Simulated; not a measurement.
# Alloy of GaAs and GaN (8 of 32 As sites exchanged), 64 atoms, part 2 of 2

PAW. Earlier steps stand in the parts before.

## 3. r²SCAN single point

The input, in.yaml:

```yaml
crystal:
  lattice:
    - [10.717228, 0.000000, 0.000000]
    - [0.000000, 10.717228, 0.000000]
    - [0.000000, 0.000000, 10.717228]
  atoms:
    - { symbol: Ga, position: [0.002100, 0.038988, 0.006265] }
    - { symbol: Ga, position: [0.981227, 0.025639, 0.475323] }
    - { symbol: Ga, position: [0.021794, 0.476940, 0.979209] }
    - { symbol: Ga, position: [0.020716, 0.470196, 0.484146] }
    - { symbol: Ga, position: [0.527565, 0.021802, 0.019984] }
    - { symbol: Ga, position: [0.500055, 0.001242, 0.506457] }
    - { symbol: Ga, position: [0.476624, 0.508106, 0.984494] }
    - { symbol: Ga, position: [0.473691, 0.476360, 0.522537] }
    - { symbol: Ga, position: [0.215132, 0.250059, 0.002233] }
    - { symbol: Ga, position: [0.248481, 0.278264, 0.505179] }
    - { symbol: Ga, position: [0.269734, 0.725900, 0.980766] }
    - { symbol: Ga, position: [0.245010, 0.752539, 0.498197] }
    - { symbol: Ga, position: [0.753958, 0.223521, 0.003884] }
    - { symbol: Ga, position: [0.774161, 0.233622, 0.476343] }
    - { symbol: Ga, position: [0.753437, 0.756536, 0.999302] }
    - { symbol: Ga, position: [0.746920, 0.753078, 0.505336] }
    - { symbol: Ga, position: [0.226319, 0.029078, 0.219442] }
    - { symbol: Ga, position: [0.251531, 0.998523, 0.750094] }
    - { symbol: Ga, position: [0.231363, 0.466662, 0.270735] }
    - { symbol: Ga, position: [0.257424, 0.477822, 0.764921] }
    - { symbol: Ga, position: [0.758735, 0.039572, 0.248607] }
    - { symbol: Ga, position: [0.774756, 0.032554, 0.776078] }
    - { symbol: Ga, position: [0.745286, 0.500398, 0.246115] }
    - { symbol: Ga, position: [0.751244, 0.490523, 0.748910] }
    - { symbol: Ga, position: [0.014843, 0.240490, 0.263283] }
    - { symbol: Ga, position: [0.002911, 0.250162, 0.787472] }
    - { symbol: Ga, position: [0.003095, 0.751046, 0.240424] }
    - { symbol: Ga, position: [0.001216, 0.754367, 0.745033] }
    - { symbol: Ga, position: [0.524435, 0.231555, 0.223447] }
    - { symbol: Ga, position: [0.473295, 0.268166, 0.728708] }
    - { symbol: Ga, position: [0.492258, 0.755713, 0.252936] }
    - { symbol: Ga, position: [0.478340, 0.722957, 0.772783] }
    - { symbol: N, position: [0.111897, 0.142022, 0.123436] }
    - { symbol: N, position: [0.643468, 0.127951, 0.123996] }
    - { symbol: N, position: [0.358528, 0.378134, 0.631809] }
    - { symbol: N, position: [0.366992, 0.606666, 0.871232] }
    - { symbol: N, position: [0.883850, 0.135599, 0.360872] }
    - { symbol: N, position: [0.884259, 0.136787, 0.892967] }
    - { symbol: N, position: [0.126351, 0.358683, 0.379075] }
    - { symbol: N, position: [0.126828, 0.362478, 0.879567] }
    - { symbol: As, position: [0.120332, 0.134360, 0.627789] }
    - { symbol: As, position: [0.134489, 0.608991, 0.122277] }
    - { symbol: As, position: [0.129371, 0.610192, 0.628024] }
    - { symbol: As, position: [0.631939, 0.137529, 0.626668] }
    - { symbol: As, position: [0.614610, 0.628236, 0.117207] }
    - { symbol: As, position: [0.614311, 0.615682, 0.629938] }
    - { symbol: As, position: [0.367502, 0.364218, 0.122664] }
    - { symbol: As, position: [0.371533, 0.885977, 0.115421] }
    - { symbol: As, position: [0.377422, 0.864565, 0.631795] }
    - { symbol: As, position: [0.883827, 0.365594, 0.124981] }
    - { symbol: As, position: [0.885584, 0.359915, 0.627007] }
    - { symbol: As, position: [0.877501, 0.895270, 0.124260] }
    - { symbol: As, position: [0.874306, 0.895036, 0.625071] }
    - { symbol: As, position: [0.372826, 0.134610, 0.367534] }
    - { symbol: As, position: [0.371636, 0.134140, 0.881891] }
    - { symbol: As, position: [0.366858, 0.611691, 0.377547] }
    - { symbol: As, position: [0.882682, 0.619521, 0.377485] }
    - { symbol: As, position: [0.881297, 0.619234, 0.874543] }
    - { symbol: As, position: [0.122223, 0.890312, 0.365096] }
    - { symbol: As, position: [0.124777, 0.877847, 0.885257] }
    - { symbol: As, position: [0.622363, 0.365839, 0.375472] }
    - { symbol: As, position: [0.617521, 0.364376, 0.876165] }
    - { symbol: As, position: [0.631718, 0.888807, 0.368612] }
    - { symbol: As, position: [0.625698, 0.883878, 0.871854] }
  symmetry: { detect: false }
kpoints:
  mp_grid: { grid: [1, 1, 1], shift: [0.25, 0.25, 0.25] }
hamiltonian:
  xc: r2scan
scf:
  occupations: { method: fermi_dirac, width: 0.01 }
output:
  forces: true
  eigenvalues: true
  populations: true
  eigenstates: { kpoints: [[0.25, 0.25, 0.25]], e_range: [-6.0, 6.0], localisation: true }
```

The run is started by

```sh
> dft run in.yaml --threads 4 --pin off --max-ram 61750MiB --runs-dir r --events-out ev --progress --plain --backend cuda --devices 0, --max-vram 37GiB
```

Log:

```text
Pseudopotentials: kind: paw
Functional definition: r2SCAN
  parameter k0 = 0.174
  parameter k1 = 0.065
  parameter a1 = 4.9479
  exchange = r2scan_x(k0 = k0, k1 = k1, a1 = a1)
  correlation = r2scan_c
Crystal: 64 atoms, lattice volume = 1230.970 Å³
Basis set: ecut = 500 eV, 31343 PW (Γ), exchange–correlation on 320×320×320 points (64 copies of the dense FFT grid, shifted against one another)
Bands: 490, of which v1, the nominal top of the filled ones, is band 408 counted from 1 (407 counted from 0)
Symmetry: 1 space group operations
k-points: 1
Non-local potential: Ga, projectors of the file, l = 0: 2, l = 1: 2, l = 2: 3, l = 3: 1
Non-local potential: N, projectors of the file, l = 0: 2, l = 1: 2, l = 2: 1
Non-local potential: As, projectors of the file, l = 0: 2, l = 1: 2, l = 2: 3, l = 3: 1
PAW form: soft (Blöchl's): semilocal exchange-correlation on the pseudo side does not see the compensation charge
PAW frozen core: Ga, regenerated for the run's functional (the file was generated under x = pbe(κ = 0.804, μ = 0.2195149727645171), c = pbe(β = 0.06672455060314922))
PAW frozen core: N, regenerated for the run's functional (the file was generated under x = pbe(κ = 0.804, μ = 0.2195149727645171), c = pbe(β = 0.06672455060314922))
PAW frozen core: As, regenerated for the run's functional (the file was generated under x = pbe(κ = 0.804, μ = 0.2195149727645171), c = pbe(β = 0.06672455060314922))
PAW one-centre angular grid: Ga, 590 points (default); XC on 160 Gauss nodes
PAW one-centre angular grid: N, 302 points (default); XC on 160 Gauss nodes
PAW one-centre angular grid: As, 590 points (default); XC on 160 Gauss nodes
Initial density: superposition of atomic densities (neutral atoms: chi_scale 0, normalization atom), corrected by the library's trained network
Initial wavefunctions: pseudopotential atomic-orbital guess
Functional: x = r2scan, c = r2scan; τ floored in thin density (d = 2e-4 eV/Å³)
SCF iter   1: F=—  HF=-241137.714731 eV  |F-HF|=—  |Δ(HF+E_count)|=         —  Δρ=9.36e-3  dr2=5.59e-1  dr2_τ=5.29e-1  ethr=1.77e-3  ⟨swp⟩=6.0  Hψ=1933  notcnv=0  defer=1
preconditioner: auto → Resta (q_TF=auto, 2.548 Å⁻¹)  ε∞=3.7  [insulator: Δε(μ)=1.353 eV  Ē_g=15.582 eV  σ=0.010 eV  W_gap=1.00  n_scr=340 (ndim 8)  ℏωp=25.4 eV  f_vac=0.037  D(μ)=0.00/eV (n_scr^D=0)  ε∞_Penn≈3.7]
SCF iter   2: F=—  HF=-241138.150677 eV  |F-HF|=—  |Δ(HF+E_count)|=   4.36e-1  Δρ=3.64e-3  dr2=1.30e-1  dr2_τ=5.13e-3  ethr=6.85e-5  ⟨swp⟩=3.0  Hψ=989  notcnv=0  defer=73
SCF iter   3: F=—  HF=-241138.148774 eV  |F-HF|=—  |Δ(HF+E_count)|=   1.90e-3  Δρ=2.39e-3  dr2=4.22e-2  dr2_τ=1.34e-3  ethr=1.59e-5  ⟨swp⟩=2.0  Hψ=714  notcnv=0  defer=73
SCF iter   4: F=—  HF=-241138.152809 eV  |F-HF|=—  |Δ(HF+E_count)|=   4.03e-3  Δρ=4.90e-4  dr2=3.70e-3  dr2_τ=6.55e-4  ethr=5.18e-6  ⟨swp⟩=2.0  Hψ=530  notcnv=0  defer=73
SCF iter   5: F=—  HF=-241138.149307 eV  |F-HF|=—  |Δ(HF+E_count)|=   3.50e-3  Δρ=2.22e-4  dr2=4.62e-4  dr2_τ=2.18e-5  ethr=4.53e-7  ⟨swp⟩=2.0  Hψ=749  notcnv=0  defer=73
SCF iter   6: F=—  HF=-241138.149622 eV  |F-HF|=—  |Δ(HF+E_count)|=   3.15e-4  Δρ=8.65e-5  dr2=1.48e-4  dr2_τ=6.95e-6  ethr=5.66e-8  ⟨swp⟩=2.0  Hψ=705  notcnv=0  defer=73
SCF iter   7: F=—  HF=-241138.149641 eV  |F-HF|=—  |Δ(HF+E_count)|=   1.92e-5  Δρ=2.75e-5  dr2=1.36e-5  dr2_τ=3.70e-7  ethr=1.81e-8  ⟨swp⟩=2.0  Hψ=825  notcnv=0  defer=73
SCF iter   8: F=—  HF=-241138.151859 eV  |F-HF|=—  |Δ(HF+E_count)|=   2.22e-3  Δρ=9.05e-6  dr2=1.02e-6  dr2_τ=6.29e-8  ethr=1.67e-9  ⟨swp⟩=2.0  Hψ=778  notcnv=0  defer=73
SCF iter   9: F=—  HF=-241138.151859 eV  |F-HF|=—  |Δ(HF+E_count)|=   6.41e-7  Δρ=5.94e-6  dr2=5.75e-7  dr2_τ=6.19e-8  ethr=1.26e-10  ⟨swp⟩=2.0  Hψ=705  notcnv=0  defer=73
SCF iter  10: F=-241138.151859 eV  HF=-241138.151859 eV  |F-HF|=1.51e-9  |Δ(HF+E_count)|=   6.83e-8  Δρ=1.34e-6  dr2=2.75e-8  dr2_τ=1.70e-9  ethr=1.23e-11  ⟨swp⟩=8.0  Hψ=2346  notcnv=0
SCF 1 converged in 10 iterations: F = -241138.151859 eV  dr2 = 2.75e-8
NSCF: frozen V_eff on 1 k-points
SCF converged after 10 iterations
Free energy (F): -241138.151859 eV
Harris-Foulkes:  -241138.151859 eV  (|F-HF|=1.51e-9)
Internal energy: -241138.151859 eV  (E = F + TS)
E sigma→0 (E₀):  -241138.151859 eV
Fermi energy:    9.262224 eV
--- Per-component energies (eV) ---
  E_band       = -7813.931774
  E_kinetic    = 7206.483357
  E_local      = -107451.715236  (includes V_loc(G=0)·N_el)
  E_nonlocal   = -2024.606172
  E_hartree    = 53676.470447
  E_xc         = -4251.265422
  E_vxc        = -4600.294984  (∫ρ·V_xc dr)
  E_paw        = -109536.714129  (= ΣΔE_a)
  E_vpaw       = -8539.279537  (= ΣTr[D̂ρ^β])
  E_aug_tail   = -0.001315  (compensation charges beyond the density's cutoff)
  E_vtau       = 242.548806  (kinetic-family band-sum trace: ∫τ·v_τ [+ j·A + Jᵃ·Aᵃ] dr)
  E_ewald      = -78700.690850
  E_core_change = -56.112538  (= ΣΔE_core)
  E_smearing   = -0.000000  (= −TS)
  E_closure    = -0.000000  (closes the sum)
  Σ components = -241138.151859   (vs F -241138.151859, Δ=0.00e0)
--- Forces (eV/Å), atoms counted from 1 ---
  atom   1  Ga    -0.02765415    -0.06889126     0.02406442
  atom   2  Ga     0.05060737    -0.03812771     0.03757268
  atom   3  Ga    -0.01226876     0.04398708     0.05256257
  atom   4  Ga    -0.04412365     0.03951838     0.05526275
  atom   5  Ga    -0.04641420    -0.06453094    -0.04758469
  atom   6  Ga     0.02165135    -0.00250407    -0.00204417
  atom   7  Ga     0.04815532    -0.03826947     0.03046454
  atom   8  Ga     0.04225200     0.06955117    -0.02497744
  atom   9  Ga     0.08242862     0.02168913    -0.00191016
  atom  10  Ga    -0.01546906    -0.07241837     0.00763090
  atom  11  Ga    -0.04808208     0.03878363     0.05426563
  atom  12  Ga     0.02264753    -0.01484578     0.01064250
  atom  13  Ga     0.03226292     0.07430063     0.01764364
  atom  14  Ga    -0.04436235     0.05377891     0.05969003
  atom  15  Ga    -0.01469742     0.00774787    -0.00088356
  atom  16  Ga     0.00802035     0.01453769    -0.01346521
  atom  17  Ga     0.03872692    -0.03951134     0.07757285
  atom  18  Ga     0.00990310     0.00299314     0.02355212
  atom  19  Ga     0.05028802     0.05394054    -0.06130527
  atom  20  Ga    -0.02950788     0.06663240    -0.08584671
  atom  21  Ga     0.00492752    -0.07999733    -0.02659488
  atom  22  Ga    -0.04237229    -0.05815638    -0.05650747
  atom  23  Ga     0.01391093     0.00451471     0.01645347
  atom  24  Ga    -0.00538702     0.00757795     0.01194060
  atom  25  Ga    -0.05894949     0.03646919    -0.06023887
  atom  26  Ga     0.01931907     0.00590792    -0.09019955
  atom  27  Ga    -0.00235724     0.01226650     0.04092265
  atom  28  Ga     0.00378576     0.01138562     0.01708366
  atom  29  Ga    -0.03761321     0.06496109     0.06319090
  atom  30  Ga     0.05645574    -0.03366834     0.06925927
  atom  31  Ga     0.02635928    -0.00137556    -0.03295852
  atom  32  Ga     0.02794026     0.03321898    -0.07126982
  atom  33  N      0.02698096    -0.02358026    -0.01493891
  atom  34  N     -0.01726832    -0.01060413     0.01656365
  atom  35  N      0.04201972    -0.02858169    -0.00650450
  atom  36  N      0.03430974     0.03160754     0.02081603
  atom  37  N     -0.01654899    -0.00778613     0.04726472
  atom  38  N     -0.00718598    -0.03141834    -0.01603221
  atom  39  N      0.01146083     0.03357786     0.00337785
  atom  40  N     -0.04976848    -0.02140857     0.04636745
  atom  41  As     0.04244020     0.03587430    -0.00083635
  atom  42  As    -0.01331595    -0.00947801    -0.04516308
  atom  43  As     0.02775987    -0.00520622     0.00386119
  atom  44  As    -0.05089086    -0.04523367    -0.02753183
  atom  45  As     0.00910544     0.01364631     0.00608522
  atom  46  As    -0.01471850    -0.03107799     0.03833267
  atom  47  As    -0.04423342     0.00662485    -0.01090565
  atom  48  As     0.05808837    -0.01838349     0.02413266
  atom  49  As    -0.05410413     0.02525978    -0.00735054
  atom  50  As    -0.01119674    -0.06627385     0.01317094
  atom  51  As     0.00715313     0.02761746    -0.02870583
  atom  52  As    -0.01113364     0.02005210    -0.00313593
  atom  53  As     0.01497141    -0.04132470     0.00157046
  atom  54  As    -0.02979624    -0.01860731     0.01673320
  atom  55  As    -0.05759012     0.00026551    -0.08666053
  atom  56  As    -0.02300680     0.00748352     0.05615605
  atom  57  As    -0.02245218     0.01001047    -0.04472753
  atom  58  As    -0.01791144    -0.01821653    -0.02687093
  atom  59  As    -0.04488870    -0.01186743    -0.01890062
  atom  60  As     0.01162533    -0.01412242    -0.09010923
  atom  61  As     0.06873037    -0.02310922    -0.07481138
  atom  62  As    -0.01030519     0.08294631    -0.02922634
  atom  63  As    -0.03530959    -0.03070533     0.03161451
  atom  64  As     0.04657744     0.01050567     0.11237547
  max |Σ_I F_I| component: 4.77e-5 eV/Å
--- Band table (eV) ---
  k-point 0: bands = [... 396 lower levels ..., "7.4698", "7.5128", "7.5762", "7.6902", "7.7798", "7.8029", "7.9339", "7.9637", "8.1590", "8.3479", "8.4862", "8.6079", "9.9165", "10.0425", "10.4319", "10.5265", "10.6738", "10.7628", "10.8004", "10.9094", "11.0411", "11.1898", "11.2990", "11.3576", ... 70 higher levels ...]
--- Löwdin populations: 64 sites ---
  site symbol       q [e]
     0     Ga     12.5399
     1     Ga     12.7163
     2     Ga     12.7292
     3     Ga     12.7148
     4     Ga     12.7271
     5     Ga     12.9283
     6     Ga     12.7325
     7     Ga     12.7103
     8     Ga     12.5640
     9     Ga     12.5535
    10     Ga     12.7046
    11     Ga     12.9280
    12     Ga     12.5319
    13     Ga     12.7335
    14     Ga     12.9215
    15     Ga     12.8967
    16     Ga     12.7135
    17     Ga     12.9428
    18     Ga     12.7305
    19     Ga     12.3619
    20     Ga     12.5280
    21     Ga     12.7058
    22     Ga     12.9204
    23     Ga     12.9427
    24     Ga     12.3748
    25     Ga     12.5522
    26     Ga     12.9192
    27     Ga     12.9169
    28     Ga     12.7233
    29     Ga     12.7255
    30     Ga     12.9116
    31     Ga     12.6848
    32      N      5.7105
    33      N      5.7128
    34      N      5.7106
    35      N      5.7074
    36      N      5.7118
    37      N      5.7042
    38      N      5.7096
    39      N      5.7027
    40     As     15.0824
    41     As     15.0629
    42     As     15.0772
    43     As     15.0649
    44     As     15.0514
    45     As     15.0486
    46     As     15.0770
    47     As     15.0609
    48     As     15.0413
    49     As     15.0869
    50     As     15.0795
    51     As     15.0793
    52     As     15.0493
    53     As     15.0786
    54     As     15.0811
    55     As     15.0667
    56     As     15.0427
    57     As     15.0484
    58     As     15.0540
    59     As     15.0844
    60     As     15.0623
    61     As     15.0868
    62     As     15.0640
    63     As     15.0920
  spilling = 0.001743 (of n_electrons = 816.000000)
```

It took 20 s on 1 × NVIDIA H100 80GB HBM3 with 4 threads of AMD EPYC 7R13, shared host; peak host memory 3.2 GiB.

Top filled level 8.608 eV, lowest empty level 9.917 eV: 1.31 eV apart at the single k point (¼, ¼, ¼).

The states next to the gap (eigenstates.tsv), from the top filled level:

| level (eV) | spin | filling | atoms sharing it | main element | its share | largest atom |
| --- | --- | --- | --- | --- | --- | --- |
| -0.45 | both | 2.00 | 31.7 | As | 0.65 | – |
| -0.26 | both | 2.00 | 38.0 | As | 0.65 | – |
| -0.12 | both | 2.00 | 32.3 | As | 0.64 | – |
| 0.00 | both | 2.00 | 27.2 | As | 0.68 | – |
| 1.31 | both | 0.00 | 43.5 | Ga | 0.51 | – |
| 1.43 | both | 0.00 | 52.8 | Ga | 0.53 | – |
| 1.82 | both | 0.00 | 40.1 | Ga | 0.53 | – |

The largest force by r²SCAN is 0.12 eV/Å, on As64: the geometry is not this level's minimum.

## 4. What came out

This closing draws on all 2 parts. Changes of volume or cell count from the first structure of part 1.

| level | time | top filled to lowest empty (eV) |
| --- | --- | --- |
| PBEsol, relaxation | 30 s (GPU) | 0.98 |
| r²SCAN | 20 s (GPU) | 1.31 |

| quantity | value |
| --- | --- |
| relaxation | 7 recorded steps, 16.37 eV gained |
| largest shift | 0.55 Å (Ga17) |
| relaxed cell | a = 10.717 Å, b = 10.717 Å, c = 10.717 Å, α = 90.00°, β = 90.00°, γ = 90.00° |
| mean bonds | As–Ga 2.429, Ga–N 2.048 Å |

**In words.** The relaxation lowers the energy by 16.37 eV; the largest shift is 0.55 Å (Ga17), while the volume changes by -0.6 %. The mean lengths of the listed bonds run from Ga–N 2.05 Å to As–Ga 2.43 Å. No spin–orbit coupling is included; with elements this heavy it would shift the edges. With one k point the spacing samples only the states that fold onto it, so it can exceed the gap over the zone.
